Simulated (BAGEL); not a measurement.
# doublet GeCl3: levels of theory compared

Wanted: a comparison of 3 runs (UHF/STO-3G, ROHF/cc-pVDZ, ROHF/6-31G*) of doublet GeCl3. 

Program for the calculation: BAGEL 1.2.2.

## Step 1: Starting point

GeCl3: 4 atoms, total charge 0, spin state doublet. As SMILES of the parent species, `[Cl][Ge-]([Cl])[Cl]`. Geometry: a GFN2-xTB relaxation, a rough one for these elements and not checked as a minimum. That shape belongs to the parent species and isn't relaxed for this state.

Bond lengths: Ge1–Cl2 2.315 Å, Ge1–Cl3 2.314 Å, Ge1–Cl4 2.319 Å. Angles: Cl2–Ge1–Cl3 96.6°, Cl2–Ge1–Cl4 97.8°, Cl3–Ge1–Cl4 97.8°.

## Step 2: The energy at UHF/STO-3G (density fitting with qzvpp-jkfit) (run 1)

calc.json

```json
{ "bagel" : [

{
  "title" : "molecule",
  "basis" : "sto-3g",
  "df_basis" : "qzvpp-jkfit",
  "angstrom" : true,
  "geometry" : [
    { "atom" : "Ge", "xyz" : [      -0.027940,      -0.029210,       0.862750 ] },
    { "atom" : "Cl", "xyz" : [       2.010860,      -0.009880,      -0.232880 ] },
    { "atom" : "Cl", "xyz" : [      -0.954550,       1.764370,      -0.268570 ] },
    { "atom" : "Cl", "xyz" : [      -1.028380,      -1.725280,      -0.361300 ] }
  ]
},

{
  "title" : "uhf",
  "nopen" : 1
},

{
  "title" : "print",
  "file" : "orbitals.molden",
  "orbitals" : true
}

]}
```

The run is started by

```console
$ BAGEL_NUM_THREADS=1 BAGEL calc.json > calc.out
```

The program printed:

```text
* using 1 threads per process

  ===============================================================
  ===============================================================

  *** Geometry ***

  { "atom" : "Ge", "xyz" : [     -0.052799,     -0.055199,      1.630361 ] },
  { "atom" : "Cl", "xyz" : [      3.799975,     -0.018670,     -0.440079 ] },
  { "atom" : "Cl", "xyz" : [     -1.803838,      3.334176,     -0.507524 ] },
  { "atom" : "Cl", "xyz" : [     -1.943357,     -3.260307,     -0.682758 ] },

  Number of auxiliary basis functions:      650

  Since a DF basis is specified, we compute 2- and 3-index integrals:
    o Being stored without compression. Storage requirement is 0.011 GB

  Number of basis functions:       45
  Number of electrons      :       83

    * METHOD: MOLECULE                             0.27

  *** Open-shell HF ***

  === Nuclear Repulsion ===
   504.7687614008

      * DIIS with orbital gradients will be used.

  === UHF iteration (sto-3g) ===
      0      -3415.44627607          0.01936904           0.14
      1      -3415.58266117          0.00523178           0.14
      2      -3415.59185659          0.00132716           0.14
      3      -3415.59285594          0.00046404           0.14
      4      -3415.59315994          0.00006788           0.14
      5      -3415.59316759          0.00002839           0.14
      6      -3415.59316946          0.00000545           0.15
      7      -3415.59316975          0.00000278           0.15
      8      -3415.59316983          0.00000176           0.15
      9      -3415.59316987          0.00000044           0.15
     10      -3415.59316987          0.00000015           0.14
     11      -3415.59316987          0.00000009           0.14
     12      -3415.59316987          0.00000002           0.14
     13      -3415.59316987          0.00000001           0.14
    * SCF iteration converged.

    * S^2 (UHF) is 0.7619

    * Permanent dipole moment:
           (    0.065399,     0.070122,    -1.918870) a.u.

    * METHOD: UHF                                  2.14

    * METHOD: PRINT                                0.00

  ===============================================================
```

It took 2.6 s on 1 thread of Arm Neoverse V2, shared host; peak memory 0.1 GiB.

## Step 3: The energy at ROHF/cc-pVDZ (density fitting with qzvpp-jkfit) (run 2)

hf.json

```json
{ "bagel": [

{
  "title": "molecule",
  "basis": "cc-pvdz.json",
  "df_basis": "qzvpp-jkfit",
  "angstrom": true,
  "geometry": [
    { "atom": "Ge", "xyz": [      -0.027940,      -0.029210,       0.862750 ] },
    { "atom": "Cl", "xyz": [       2.010860,      -0.009880,      -0.232880 ] },
    { "atom": "Cl", "xyz": [      -0.954550,       1.764370,      -0.268570 ] },
    { "atom": "Cl", "xyz": [      -1.028380,      -1.725280,      -0.361300 ] }
  ]
},

{
  "title": "rohf",
  "nopen": 1
},

{
  "title": "print",
  "file": "orbitals.molden",
  "orbitals": true
}

]}
```

The basis set cc-pVDZ is read from a file made from the Basis Set Exchange's data (not shown).

The run is started by

```console
$ BAGEL_NUM_THREADS=1 BAGEL hf.json > hf.out
```

The program printed:

```text
* using 1 threads per process

  ===============================================================
  ===============================================================

  *** Geometry ***

  { "atom" : "Ge", "xyz" : [     -0.052799,     -0.055199,      1.630361 ] },
  { "atom" : "Cl", "xyz" : [      3.799975,     -0.018670,     -0.440079 ] },
  { "atom" : "Cl", "xyz" : [     -1.803838,      3.334176,     -0.507524 ] },
  { "atom" : "Cl", "xyz" : [     -1.943357,     -3.260307,     -0.682758 ] },

  Number of auxiliary basis functions:      650

  Since a DF basis is specified, we compute 2- and 3-index integrals:
    o Being stored without compression. Storage requirement is 0.034 GB

  Number of basis functions:       81
  Number of electrons      :       83

    * METHOD: MOLECULE                             0.35

  *** Open-shell HF ***

  === Nuclear Repulsion ===
   504.7687614008

      * DIIS with orbital gradients will be used.

  === ROHF iteration (cc-pvdz.json) ===
      0      -3453.74076876          0.02247010           0.28
      1      -3453.85639433          0.01553446           0.27
      2      -3453.89725364          0.00934219           0.27
      3      -3453.91644548          0.00092545           0.27
      4      -3453.91728522          0.00048787           0.27
      5      -3453.91765591          0.00021229           0.27
      6      -3453.91778367          0.00005582           0.27
      7      -3453.91786134          0.00001751           0.27
      8      -3453.91787018          0.00000648           0.27
      9      -3453.91787404          0.00000191           0.27
     10      -3453.91787524          0.00000048           0.28
     11      -3453.91787539          0.00000021           0.28
     12      -3453.91787539          0.00000007           0.27
     13      -3453.91787540          0.00000003           0.27
     14      -3453.91787540          0.00000001           0.27
     15      -3453.91787540          0.00000001           0.27
    * SCF iteration converged.

    * S^2 (ROHF) is 0.7500

    * Permanent dipole moment:
           (    0.049346,     0.050623,    -1.517282) a.u.

    * METHOD: ROHF                                 4.57

    * METHOD: PRINT                                0.01

  ===============================================================
```

Wall time 5.1 s (1 thread of Arm Neoverse V2, shared host); peak memory 0.17 GiB.

## Step 4: A single-point energy at ROHF/6-31G(d) (density fitting with qzvpp-jkfit, spherical functions) (run 3)

input.json

```json
{ "bagel" : [

{
  "title" : "molecule",
  "basis" : "6-31gs.json",
  "df_basis" : "qzvpp-jkfit",
  "angstrom" : true,
  "geometry" : [
    { "atom" : "Ge", "xyz" : [      -0.027940,      -0.029210,       0.862750 ] },
    { "atom" : "Cl", "xyz" : [       2.010860,      -0.009880,      -0.232880 ] },
    { "atom" : "Cl", "xyz" : [      -0.954550,       1.764370,      -0.268570 ] },
    { "atom" : "Cl", "xyz" : [      -1.028380,      -1.725280,      -0.361300 ] }
  ]
},

{ "title" : "rohf", "nopen" : 1 },

{ "title" : "print", "file" : "orbitals.molden", "orbitals" : true }

]}
```

The basis set 6-31G* is read from a file made from the Basis Set Exchange's data (not shown).

The run is started by

```console
$ BAGEL_NUM_THREADS=1 BAGEL input.json > input.out
```

The program printed:

```text
* using 1 threads per process

  ===============================================================
  ===============================================================

  *** Geometry ***

  { "atom" : "Ge", "xyz" : [     -0.052799,     -0.055199,      1.630361 ] },
  { "atom" : "Cl", "xyz" : [      3.799975,     -0.018670,     -0.440079 ] },
  { "atom" : "Cl", "xyz" : [     -1.803838,      3.334176,     -0.507524 ] },
  { "atom" : "Cl", "xyz" : [     -1.943357,     -3.260307,     -0.682758 ] },

  Number of auxiliary basis functions:      650

  Since a DF basis is specified, we compute 2- and 3-index integrals:
    o Being stored without compression. Storage requirement is 0.038 GB

  Number of basis functions:       86
  Number of electrons      :       83

    * METHOD: MOLECULE                             0.40

  *** Open-shell HF ***

  === Nuclear Repulsion ===
   504.7687614008

      * DIIS with orbital gradients will be used.

  === ROHF iteration (6-31gs.json) ===
      0      -3453.46044323          0.01759730           0.30
      1      -3453.54684598          0.01245290           0.29
      2      -3453.57354656          0.00830649           0.29
      3      -3453.58646291          0.00102679           0.29
      4      -3453.58731408          0.00058624           0.29
      5      -3453.58787311          0.00023817           0.29
      6      -3453.58807779          0.00007420           0.29
      7      -3453.58818131          0.00002325           0.29
      8      -3453.58819571          0.00000773           0.29
      9      -3453.58820135          0.00000252           0.29
     10      -3453.58820253          0.00000098           0.29
     11      -3453.58820289          0.00000029           0.29
     12      -3453.58820293          0.00000011           0.29
     13      -3453.58820295          0.00000005           0.29
     14      -3453.58820297          0.00000002           0.30
     15      -3453.58820297          0.00000001           0.30
    * SCF iteration converged.

    * S^2 (ROHF) is 0.7500

    * Permanent dipole moment:
           (    0.050696,     0.052060,    -1.556613) a.u.

    * METHOD: ROHF                                 4.96

    * METHOD: PRINT                                0.01

  ===============================================================
```

Wall time 5.7 s (1 thread of Arm Neoverse V2, shared host); peak memory 0.18 GiB.

## Step 5: Overview of the runs

```
run                                                                level   energy (Eh)  dipole moment (D)   ⟨S²⟩  wall time
  1                        UHF/STO-3G (density fitting with qzvpp-jkfit)  -3415.593170               4.88  0.762      2.6 s
  2                      ROHF/cc-pVDZ (density fitting with qzvpp-jkfit)  -3453.917875               3.86  0.750      5.1 s
  3  ROHF/6-31G* (density fitting with qzvpp-jkfit, spherical functions)  -3453.588203               3.96  0.750      5.7 s
```

## Step 6: What came out

```
            quantity           value
 run 3: total energy  -3453.58820 Eh
run 3: dipole moment          3.96 D
         run 3: ⟨S²⟩           0.750
```

In words: The dipole moment (its size) runs from 3.86 D (ROHF/cc-pVDZ) to 4.88 D (UHF/STO-3G). The two ends differ in method and basis. In run 1 the basis is minimal, so the values are rough. All runs together took 13 s, the longest 5.7 s.
